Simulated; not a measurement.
# LiMg: the cost of one run

Method: DFT PBEsol, scalar-relativistic, plane waves, PAW.

### 1 The system as given

It takes space group C2/m (No. 12, monoclinic). Conventional cell: a = 10.879 Å, b = 3.375 Å, c = 4.899 Å, α = 90.00°, β = 116.59°, γ = 90.00°. Around Li (site symmetry m) lie 2 Li at 2.83 Å and 6 Mg at 2.95 to 2.98 Å. Mg (site symmetry m) is surrounded by 8 Li at 2.95 to 3.47 Å and 6 Mg at 3.12 to 3.38 Å.

Structure file:

```cif
data_structure
_symmetry_space_group_name_H-M 'C2/m'
_symmetry_Int_Tables_number 12
_cell_length_a 10.8788
_cell_length_b 3.3754
_cell_length_c 4.8995
_cell_angle_alpha 90.000
_cell_angle_beta 116.589
_cell_angle_gamma 90.000
_cell_volume 160.88
loop_
_atom_site_label
_atom_site_type_symbol
_atom_site_symmetry_multiplicity
_atom_site_Wyckoff_symbol
_atom_site_fract_x
_atom_site_fract_y
_atom_site_fract_z
_atom_site_occupancy
Li1 Li 4 i 0.36670 0.00000 0.61646 1
Mg1 Mg 4 i 0.11540 0.00000 0.86455 1
```

The structure comes from the Materials Project (structure only).

### 2 A distortion of lower symmetry

What differs from the listed cell: strain xx, yy, zz, yz, xz, xy = -6.1, +3.8, -1.1, +1.0, -1.7, +6.0 %; atoms moved by 0.06 Å root mean square, at most 0.09 Å.

File input.yaml:

```yaml
crystal:
  lattice:
    - [5.0057315977, -1.4249762396, -0.1078105364]
    - [5.2082552233, 2.0777036191, -0.0741916146]
    - [-2.1322416839, -0.0879397113, 4.3696862674]
  atoms:
    - { symbol: Li, position: [0.3562280806, 0.3821687578, 0.6268804223] }
    - { symbol: Li, position: [0.6230478729, 0.6364803798, 0.3747401087] }
    - { symbol: Mg, position: [0.1110195408, 0.1160026631, 0.8661545889] }
    - { symbol: Mg, position: [0.9097029225, 0.8653525413, 0.1322271625] }
basis:
  ecutwfc: 420
kpoints:
  mp_grid: { grid: [12, 12, 8] }
hamiltonian:
  xc: pbesol
scf:
  occupations: { method: gaussian, width: 0.1 }
output:
  forces: true
  stress: true
  eigenvalues: true
  populations: true
```

Q: Estimate wall time and peak memory on 1 thread of an x86-64 CPU, shared host.

About 48 s, with a peak of 1.1 GiB.
